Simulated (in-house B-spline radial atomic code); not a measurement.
# Np⁴⁶⁺: excited configurations

How much energy does it take to promote electrons of Np⁴⁶⁺ to other shells? Each configuration is solved by itself and compared with the reference.

Method: non-relativistic Hartree-Fock, average of configuration, point nucleus, basis-set limit. Code: in-house B-spline radial atomic code version 1.

**1. The system**

```
element       : neptunium (Z = 93)
charge        : +46
electrons     : 47
configuration : [Kr] 4d10 4f1
Hamiltonian   : non-relativistic
nucleus       : point
```

The outer shells:

[Kr] 4d10 4f1
```
[Kr] core
4d [↑↓][↑↓][↑↓][↑↓][↑↓]
4f [↑ ][  ][  ][  ][  ][  ][  ]
```

The boxes draw the filling by Hund's rule, which heavy ions in jj coupling don't follow; these runs average over all states of the configuration.

The run's settings:

```ini
Z = 93
electrons = 47.0
configuration = [Kr] 4d10 4f1
hamiltonian = nr
method = hf
spin_polarised = False
```

The reference is known from an earlier run: -24972.406572 hartree in all. Up to eight levels, counted from the top:

```tsv
orbital	occupation	energy (eV)	<r> (bohr)
2p	6	-19627.1	0.05738
3s	2	-6690.01	0.1673
3p	6	-6398.89	0.1586
3d	10	-5866.32	0.1374
4s	2	-3007.38	0.3345
4p	6	-2869.53	0.3309
4d	10	-2617.93	0.3198
4f	1	-2324.22	0.2907
```

**2. [Kr] 4d9 6d1 6g1**

The run's settings:

```ini
Z = 93
electrons = 47.0
configuration = [Kr] 4d9 6d1 6g1
hamiltonian = nr
method = hf
spin_polarised = False
```

The program writes no log. Results of the run, from its result record (rounded, main fields):

```text
{
  "status": "converged",
  "scf [iteration, energy, orbital gradient]": [
    [1, -24697.0971514, 11.7],
    [2, -24853.8570891, 1.68],
    [3, -24857.7599522, 0.698],
    [4, -24858.439954, 0.289],
    [5, -24858.5787598, 0.0498],
    [6, -24858.5827841, 0.000517],
    [7, -24858.5827846, 1.26e-05],
    [8, -24858.5827846, 3.22e-07]
  ],
  "energy [hartree]": {"total": -24858.5827846, "kinetic": 24858.5827165, "nuclear": -55003.9046356, "coulomb": 5632.6617532, "exact_exchange": -345.922618699},
  "orbitals [hartree, bohr; first row names the columns]": [
    ["name", "occ", "eps", "<r>"],
    ["1s", 2.0, -3881.3578, 0.016258],
    ["2s", 2.0, -747.67811, 0.067982],
    ["2p", 6.0, -725.45418, 0.057378],
    ["3s", 2.0, -249.60234, 0.16704],
    ["3p", 6.0, -238.94023, 0.15837],
    ["3d", 10.0, -219.45509, 0.13728],
    ["4s", 2.0, -113.07483, 0.33206],
    ["4p", 6.0, -107.99811, 0.32827],
    ["4d", 9.0, -98.906746, 0.31646],
    ["6d", 1.0, -37.068622, 0.89678],
    ["6g", 1.0, -32.282096, 0.87322]
  ],
  "sum_r [bohr^k]": {"-1": 591.4398, "1": 10.42169, "2": 4.262879},
  "energy_minus_base [hartree]": 113.823788
}
```

It took 0.17 s on 1 thread, shared host.

energy_minus_base is the energy less that of the reference run.

Radial density 4πr²n(r) and radial functions P(r) = rR(r):

```tsv
r (bohr)	4πr²n	4d	6d	6g
0.00135	10.35	0.0001	0.0000	0.0000
0.00203	20.62	0.0002	0.0001	0.0000
0.00305	38.53	0.0008	0.0004	0.0000
0.00459	65.65	0.0025	0.0012	0.0000
0.00690	97.25	0.0078	0.0039	0.0000
0.0104	118.9	0.0241	0.0118	0.0000
0.0156	117.3	0.0695	0.0341	0.0000
0.0235	114.2	0.1867	0.0913	0.0001
0.0353	148.8	0.4422	0.2145	0.0008
0.0531	173.3	0.8723	0.4146	0.0045
0.0798	148.3	1.2681	0.5671	0.0229
0.120	160.8	0.9765	0.3236	0.0980
0.180	97.80	-0.4844	-0.4344	0.3267
0.271	76.38	-1.9502	-0.6069	0.7616
0.408	46.09	-1.5567	0.6605	0.9051
0.614	2.764	-0.3881	0.3449	-0.2120
0.923	3.511	-0.0210	-1.3504	-1.2965
1.39	0.5175	-0.0001	-0.5088	-0.5086
2.09	0.0008674	0.0000	-0.0167	-0.0243
3.14	3.266e-09	0.0000	0.0000	-0.0001
```

On the record's full grid the radial density has clear maxima near r = 0.013, 0.053, 0.12, 0.27, 0.92 bohr.

X-ray form factor of the spherical density:

```tsv
sinθ/λ (1/Å)	f (electrons)
0	47.000
0.1	46.690
0.2	45.804
0.3	44.463
0.4	42.818
0.6	39.129
0.8	35.309
1	31.438
1.4	24.147
1.8	18.932
2.5	14.108
4	8.037
6	4.423
```

**3. Energies above the reference**

| net move | configuration | energy above the reference (eV) | largest <r> (bohr) |
| --- | --- | --- | --- |
| 4d, 4f → 6d, 6g | [Kr] 4d9 6d1 6g1 | 3097.30 | 0.897 |

The promotion costs 3097.30 eV. 1 of them lies more than 2 % above the ionisation threshold that Koopmans' theorem gives (2324.22 eV), where such states can decay by emitting an electron. Two partly filled shells share a symmetry and can mix in the average, which may lower the energy, for: 4d, 4f → 6d, 6g. These are averages over configurations, without correlation, not spectroscopic levels.
